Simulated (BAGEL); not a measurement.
**C2H6OSi (SMILES [SiH3]C1CO1): PBE0/6-31G(d) (density fitting with qzvpp-jkfit, spherical functions)**

What is the energy change on altering one bond length of C2H6OSi at PBE0/6-31G* (density fitting with qzvpp-jkfit, spherical functions)? 

The results are computed with BAGEL 1.2.2.

5 further runs of the same task are left out: 3 that didn't finish, 2 set aside as unsound or not needed.

### 1 The structure to begin with

C2H6OSi: 10 atoms, total charge 0, spin state singlet. As SMILES, `[SiH3]C1CO1`. Geometry: relaxed at PBE0-D4/def2-TZVP.

Bond lengths: Si1–C2 1.875 Å, C2–C3 1.468 Å, C2–O4 1.436 Å, C3–O4 1.409 Å, Si1–H5 1.488 Å, Si1–H6 1.486 Å, Si1–H7 1.485 Å, C2–H8 1.091 Å, C3–H9 1.088 Å, C3–H10 1.087 Å. Some angles: Si1–C2–C3 121.2°, Si1–C2–O4 115.4°, C3–C2–O4 58.0°, C2–C3–O4 59.8°, C2–O4–C3 62.1°, Si1–C2–H8 118.4°, C3–C2–H8 115.8°, O4–C2–H8 113.1°, C2–Si1–H5 109.6°, C2–Si1–H6 110.4°.

### 2 The energy at PBE0/6-31G(d) (density fitting with qzvpp-jkfit, spherical functions)

job.json reads:

```json
{ "bagel" : [

{
  "title" : "molecule",
  "basis" : "6-31gs.json",
  "df_basis" : "qzvpp-jkfit",
  "angstrom" : true,
  "geometry" : [
    { "atom" : "Si", "xyz" : [   -0.130500,    1.411500,    0.175700 ] },
    { "atom" : "C", "xyz" : [   -0.524400,   -0.415500,    0.029200 ] },
    { "atom" : "C", "xyz" : [    0.516000,   -1.392000,   -0.315700 ] },
    { "atom" : "O", "xyz" : [    0.085300,   -1.258300,    1.018700 ] },
    { "atom" : "H", "xyz" : [   -0.545500,    2.111900,   -1.069700 ] },
    { "atom" : "H", "xyz" : [   -0.858700,    2.007400,    1.325300 ] },
    { "atom" : "H", "xyz" : [    1.333600,    1.561800,    0.374700 ] },
    { "atom" : "H", "xyz" : [   -1.547600,   -0.707500,   -0.211100 ] },
    { "atom" : "H", "xyz" : [    1.529800,   -1.052900,   -0.517400 ] },
    { "atom" : "H", "xyz" : [    0.225200,   -2.317400,   -0.806900 ] }
  ]
},
{
  "title" : "ks",
  "xc_func" : "pbe0"
},
{
  "title" : "print",
  "file" : "orbitals.molden",
  "orbitals" : true
}

]}
```

The basis set 6-31G* is read from a file made from the Basis Set Exchange's data (not shown).

The run is started by

```console
$ BAGEL_NUM_THREADS=1 BAGEL job.json > job.out
```

The log of the run:

```text
* using 1 threads per process

  ===============================================================
  ===============================================================

  *** Geometry ***

  { "atom" : "Si", "xyz" : [     -0.246609,      2.667348,      0.332025 ] },
  { "atom" : "C", "xyz" : [     -0.990972,     -0.785181,      0.055180 ] },
  { "atom" : "C", "xyz" : [      0.975099,     -2.630499,     -0.596587 ] },
  { "atom" : "O", "xyz" : [      0.161194,     -2.377842,      1.925064 ] },
  { "atom" : "H", "xyz" : [     -1.030846,      3.990913,     -2.021440 ] },
  { "atom" : "H", "xyz" : [     -1.622708,      3.793436,      2.504454 ] },
  { "atom" : "H", "xyz" : [      2.520139,      2.951374,      0.708080 ] },
  { "atom" : "H", "xyz" : [     -2.924540,     -1.336981,     -0.398921 ] },
  { "atom" : "H", "xyz" : [      2.890903,     -1.989693,     -0.977744 ] },
  { "atom" : "H", "xyz" : [      0.425566,     -4.379251,     -1.524820 ] },

  Number of auxiliary basis functions:      463

  Since a DF basis is specified, we compute 2- and 3-index integrals:
    o Being stored without compression. Storage requirement is 0.019 GB

  Number of basis functions:       72
  Number of electrons      :       40

    * METHOD: MOLECULE                             0.18

  *** Kohn-Sham DFT ***

    * Removing 19104 points whose weight is below 1.00e-10
    * Grid points: 129956

  === Nuclear Repulsion ===
   162.3502064422

       - DIIS with orbital gradients will be used.

  === KS iteration (pbe0 / 6-31gs.json) ===
      0       -409.10004821          0.16788694           0.38
      1       -390.91716940          0.12277081           0.34
      2       -321.97245575          0.24635225           0.31
      3       -419.45635150          0.16194369           0.36
      4       -423.45471720          0.15343431           0.34
      5       -422.59863074          0.15686894           0.33
      6       -422.65566358          0.15657727           0.32
      7       -373.05467501          0.12913872           0.35
      8       -424.77759323          0.15383643           0.35
      9       -424.63825515          0.15480521           0.33
[... 44 lines of this table left out ...]
     54       -444.15419721          0.00000010           0.35
     55       -444.15419721          0.00000004           0.32
     56       -444.15419721          0.00000002           0.35
     57       -444.15419721          0.00000000           0.35
    * SCF iteration converged.

    * Permanent dipole moment:
           (    0.066100,    -0.008953,     0.698854) a.u.

    * METHOD: KS                                  20.33

    * METHOD: PRINT                                0.01

  ===============================================================
```

Wall time 21 s (1 thread of Arm Neoverse V2, shared host); peak memory 0.44 GiB.

### 3 The distorted shape, same level

calc.json reads:

```json
{ "bagel" : [

{
  "title" : "molecule",
  "basis" : "6-31gs.json",
  "df_basis" : "qzvpp-jkfit",
  "angstrom" : "true",
  "geometry" : [
    { "atom" : "Si", "xyz" : [      -0.021279,       1.322122,       0.003274 ] },
    { "atom" : "C", "xyz" : [      -0.415179,      -0.504878,      -0.143226 ] },
    { "atom" : "C", "xyz" : [       0.625221,      -1.481378,      -0.488126 ] },
    { "atom" : "O", "xyz" : [       0.194521,      -1.347678,       0.846274 ] },
    { "atom" : "H", "xyz" : [      -0.436279,       2.022522,      -1.242126 ] },
    { "atom" : "H", "xyz" : [      -0.858700,       2.007400,       1.325300 ] },
    { "atom" : "H", "xyz" : [       1.442821,       1.472422,       0.202274 ] },
    { "atom" : "H", "xyz" : [      -1.438379,      -0.796878,      -0.383526 ] },
    { "atom" : "H", "xyz" : [       1.639021,      -1.142278,      -0.689826 ] },
    { "atom" : "H", "xyz" : [       0.334421,      -2.406778,      -0.979326 ] }
  ]
},

{ "title" : "ks", "xc_func" : "pbe0" },

{ "title" : "print", "file" : "orbitals.molden", "orbitals" : "true" }

]}
```

The basis set 6-31G* is read from a file made from the Basis Set Exchange's data (not shown).

The run is started by

```console
$ BAGEL_NUM_THREADS=1 BAGEL calc.json > calc.out
```

The log of the run:

```text
* using 1 threads per process

  ===============================================================
  ===============================================================

  *** Geometry ***

  { "atom" : "Si", "xyz" : [     -0.040211,      2.498448,      0.006187 ] },
  { "atom" : "C", "xyz" : [     -0.784575,     -0.954081,     -0.270658 ] },
  { "atom" : "C", "xyz" : [      1.181496,     -2.799399,     -0.922424 ] },
  { "atom" : "O", "xyz" : [      0.367591,     -2.546742,      1.599226 ] },
  { "atom" : "H", "xyz" : [     -0.824448,      3.822013,     -2.347278 ] },
  { "atom" : "H", "xyz" : [     -1.622708,      3.793436,      2.504454 ] },
  { "atom" : "H", "xyz" : [      2.726537,      2.782474,      0.382242 ] },
  { "atom" : "H", "xyz" : [     -2.718142,     -1.505881,     -0.724759 ] },
  { "atom" : "H", "xyz" : [      3.097301,     -2.158593,     -1.303582 ] },
  { "atom" : "H", "xyz" : [      0.631964,     -4.548151,     -1.850658 ] },

  Number of auxiliary basis functions:      463

  Since a DF basis is specified, we compute 2- and 3-index integrals:
    o Being stored without compression. Storage requirement is 0.019 GB

  Number of basis functions:       72
  Number of electrons      :       40

    * METHOD: MOLECULE                             0.21

  *** Kohn-Sham DFT ***

    * Removing 18904 points whose weight is below 1.00e-10
    * Grid points: 130156

  === Nuclear Repulsion ===
   161.5019757064

       - DIIS with orbital gradients will be used.

  === KS iteration (pbe0 / 6-31gs.json) ===
      0       -409.20073242          0.16753753           0.36
      1       -391.55332037          0.11944603           0.31
      2       -322.36591654          0.24544453           0.35
      3       -419.26614342          0.16299343           0.35
      4       -422.97403434          0.15613643           0.32
      5       -422.14853989          0.15919670           0.33
      6       -422.24865152          0.15868739           0.35
      7       -373.73232490          0.13059416           0.34
      8       -424.43889410          0.15533379           0.31
      9       -424.65257964          0.15444589           0.35
[... 33 lines of this table left out ...]
     43       -444.14217478          0.00000021           0.32
     44       -444.14217478          0.00000007           0.31
     45       -444.14217478          0.00000002           0.35
     46       -444.14217478          0.00000001           0.35
    * SCF iteration converged.

    * Permanent dipole moment:
           (   -0.007371,     0.067666,     0.809296) a.u.

    * METHOD: KS                                  16.44

    * METHOD: PRINT                                0.01

  ===============================================================
```

Wall time 17 s (1 thread of Arm Neoverse V2, shared host); peak memory 0.44 GiB.

### 4 What came out

At PBE0/6-31G* (density fitting with qzvpp-jkfit, spherical functions):

| quantity | value |
| --- | --- |
| first shape: total energy | -444.15420 Eh |
| first shape: dipole moment | 1.78 D |
| first shape: HOMO energy | -7.53 eV |
| first shape: LUMO energy | 1.13 eV |
| first shape: HOMO–LUMO gap | 8.67 eV |
| distorted shape: total energy | -444.14217 Eh |
| distorted shape: dipole moment | 2.06 D |
| distorted shape: HOMO energy | -7.60 eV |
| distorted shape: LUMO energy | 0.90 eV |
| distorted shape: HOMO–LUMO gap | 8.50 eV |
| energy change with the Si1–H6 bond stretched from 1.486 to 1.708 Å | 0.327 eV |

**Reading.** With the Si1–H6 bond stretched from 1.486 to 1.708 Å the energy rises by 0.33 eV (31.6 kJ/mol). The first shape isn't relaxed at this level, so the change isn't measured from a minimum.
